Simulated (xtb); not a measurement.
# C3H8BO− (SMILES C=C[BH2-]OC) at GFN0-xTB

What is the energy change on altering one bond length of C3H8BO− at GFN0-xTB? 

Program for the calculation: xtb 6.7.1.

2 further runs of the same task are left out: 2 set aside as unsound or not needed.

### 1 The system as given

C3H8BO− has 13 atoms, charge -1, and is taken as a singlet. SMILES: `C=C[BH2-]OC`. The shape is that of a GFN2-xTB optimisation. This is one conformer, not always the lowest.

Bond lengths: C1–C2 1.325 Å, C2–B3 1.610 Å, B3–O4 1.534 Å, O4–C5 1.363 Å, C1–H6 1.091 Å, C1–H7 1.083 Å, C2–H8 1.091 Å, B3–H9 1.230 Å, B3–H10 1.230 Å, C5–H11 1.110 Å, C5–H12 1.104 Å, C5–H13 1.110 Å. Some angles: C1–C2–B3 127.7°, C2–B3–O4 106.8°, B3–O4–C5 113.3°, C1–C2–H8 116.6°, B3–C2–H8 115.7°, C2–C1–H6 124.2°, C2–C1–H7 121.4°, C2–B3–H9 111.3°, C2–B3–H10 111.2°, O4–B3–H9 109.2°.

### 2 Energy and forces at GFN0-xTB

mol.xyz reads:

```xyz
13

C     -1.419740     2.050880     0.873160
C     -1.099370     0.788490     0.632200
B      0.219450     0.230640    -0.104080
O      0.100250    -1.298690    -0.126890
C      1.158480    -1.914160    -0.726370
H     -2.334000     2.365050     1.378740
H     -0.770740     2.864190     0.573950
H     -1.810510     0.032500     0.967040
H      0.296150     0.647210    -1.259240
H      1.238740     0.546940     0.507470
H      1.288300    -1.608860    -1.786080
H      1.009470    -3.007760    -0.707990
H      2.123510    -1.696430    -0.221940
```

Command:

```bash
xtb mol.xyz --gfn 0 --grad -c -1 --json --parallel 1 | tee run.log
```

What it wrote:

```text
* xtb version 6.7.1
[...]
          :  # basis functions                  36          :
[...]
          :  # electrons                        30          :
[...]
 Zeroth order Hamiltonian       ...        0 min,  0.000 sec ( 14.702%)
[...]
         ::                     SUMMARY                     ::
         :::::::::::::::::::::::::::::::::::::::::::::::::::::
         :: total energy             -16.825311199988 Eh    ::
         :: gradient norm              0.071884043758 Eh/a0 ::
         :: HOMO-LUMO gap              4.094847302421 eV    ::
         ::.................................................::
         :: H0 energy                -15.827185845618 Eh    ::
         :: repulsion energy           0.199395854605 Eh    ::
         :: electrostat energy        -1.157337682216 Eh    ::
         :: -> Gsolv                   0.000000000000 Eh    ::
         ::    -> Gsasa                0.000000000000 Eh    ::
         ::    -> Gshift               0.000000000000 Eh    ::
         :: dispersion energy         -0.003418083692 Eh    ::
         :: short-range corr.         -0.036765443065 Eh    ::
         :: add. restraining           0.000000000000 Eh    ::
         :: total charge              -1.000000000000 e     ::
         :::::::::::::::::::::::::::::::::::::::::::::::::::::
[...]
        15        2.0000           -0.4075555             -11.0901 (HOMO)
        16                         -0.2570726              -6.9953 (LUMO)
[...]
     #   Z          covCN         q      C6AA      α(0)
     1   6          2.831    -0.454    44.055    10.842
     2   6          2.800    -0.062    31.155     9.115
     3   5          3.494    -0.099    39.166    10.164
     4   8          1.619    -0.414    20.991     6.196
     5   6          3.636     0.006    23.267     7.015
     6   1          0.924     0.041     2.429     2.437
     7   1          0.925     0.063     2.164     2.300
     8   1          0.924     0.032     2.563     2.503
     9   1          0.908     0.010     2.900     2.664
    10   1          0.908     0.010     2.898     2.663
    11   1          0.922    -0.041     3.868     3.076
    12   1          0.923    -0.051     4.113     3.171
    13   1          0.922    -0.041     3.868     3.076
[...]
          | TOTAL ENERGY              -16.825311199988 Eh   |
          | GRADIENT NORM               0.071884043758 Eh/α |
          | HOMO-LUMO GAP               4.094847302421 eV   |
           -------------------------------------------------
[...]
```

Standard error:

```text
normal termination of xtb
```

Run time: 0.03 s. Hardware: 1 thread of Arm Neoverse N1, shared host.

### 3 The distorted shape at the same level

input.inp reads:

```
$chrg -1
$spin 0
$end
```

in.coord reads:

```
$coord angs
    -2.0791260     2.3297950     1.2412870  C
    -1.7587560     1.0674050     1.0003270  C
     0.2194500     0.2306400    -0.1040800  B
     0.1002500    -1.2986900    -0.1268900  O
     1.1584800    -1.9141600    -0.7263700  C
    -2.9933860     2.6439650     1.7468670  H
    -1.4301260     3.1431050     0.9420770  H
    -2.4698960     0.3114150     1.3351670  H
     0.2961500     0.6472100    -1.2592400  H
     1.2387400     0.5469400     0.5074700  H
     1.2883000    -1.6088600    -1.7860800  H
     1.0094700    -3.0077600    -0.7079900  H
     2.1235100    -1.6964300    -0.2219400  H
$end
```

Command:

```bash
xtb -I input.inp --json --gfn 0 --grad -- in.coord > xtb.out
```

What it wrote:

```text
* xtb version 6.7.1
[...]
          :  # basis functions                  36          :
[...]
          :  # electrons                        30          :
[...]
 Zeroth order Hamiltonian       ...        0 min,  0.000 sec ( 15.214%)
[...]
         ::                     SUMMARY                     ::
         :::::::::::::::::::::::::::::::::::::::::::::::::::::
         :: total energy             -16.770575523436 Eh    ::
         :: gradient norm              0.113600125061 Eh/a0 ::
         :: HOMO-LUMO gap              3.917760985211 eV    ::
         ::.................................................::
         :: H0 energy                -15.765936284281 Eh    ::
         :: repulsion energy           0.188134171526 Eh    ::
         :: electrostat energy        -1.166451705123 Eh    ::
         :: -> Gsolv                   0.000000000000 Eh    ::
         ::    -> Gsasa                0.000000000000 Eh    ::
         ::    -> Gshift               0.000000000000 Eh    ::
         :: dispersion energy         -0.003115377310 Eh    ::
         :: short-range corr.         -0.023206328248 Eh    ::
         :: add. restraining           0.000000000000 Eh    ::
         :: total charge              -1.000000000000 e     ::
         :::::::::::::::::::::::::::::::::::::::::::::::::::::
[...]
        15        2.0000           -0.4039434             -10.9919 (HOMO)
        16                         -0.2599683              -7.0741 (LUMO)
[...]
     #   Z          covCN         q      C6AA      α(0)
     1   6          2.830    -0.304    38.475    10.132
     2   6          1.924    -0.301    41.067    10.337
     3   5          2.618    -0.014    37.547    10.077
     4   8          1.619    -0.417    21.035     6.203
     5   6          3.636    -0.001    23.393     7.033
     6   1          0.924     0.023     2.691     2.565
     7   1          0.925     0.049     2.335     2.389
     8   1          0.924     0.090     1.883     2.146
     9   1          0.908    -0.011     3.257     2.823
    10   1          0.908    -0.011     3.256     2.823
    11   1          0.922    -0.032     3.679     3.000
    12   1          0.923    -0.038     3.809     3.052
    13   1          0.922    -0.032     3.679     3.000
[...]
          | TOTAL ENERGY              -16.770575523436 Eh   |
          | GRADIENT NORM               0.113600125061 Eh/α |
          | HOMO-LUMO GAP               3.917760985211 eV   |
           -------------------------------------------------
[...]
```

Standard error:

```text
normal termination of xtb
```

Wall time 0.03 s (1 thread of Arm Neoverse N1, shared host).

### 4 Outcome

Level: GFN0-xTB.

```
                                                         quantity         value
                                        first shape: total energy  -16.82531 Eh
                                         first shape: HOMO energy     -11.09 eV
                                         first shape: LUMO energy      -7.00 eV
                                       first shape: HOMO–LUMO gap       4.09 eV
                                   first shape: dispersion energy  -8.97 kJ/mol
                            first shape: largest force on an atom    2.840 eV/Å
                      first shape: mean polarisability (D4 model)    65.2 bohr³
                                    distorted shape: total energy  -16.77058 Eh
                                     distorted shape: HOMO energy     -10.99 eV
                                     distorted shape: LUMO energy      -7.07 eV
                                   distorted shape: HOMO–LUMO gap       3.92 eV
                               distorted shape: dispersion energy  -8.18 kJ/mol
                        distorted shape: largest force on an atom    3.967 eV/Å
                  distorted shape: mean polarisability (D4 model)    65.6 bohr³
energy change with the C2–B3 bond stretched from 1.610 to 2.415 Å      1.489 eV
```

In words: With the C2–B3 bond stretched from 1.610 to 2.415 Å the energy rises by 1.49 eV (34 kcal/mol). The first shape isn't relaxed at this level, so the change isn't measured from a minimum. The largest force (first shape) is 2.84 eV/Å: the shape isn't a stationary point for this species at this level.
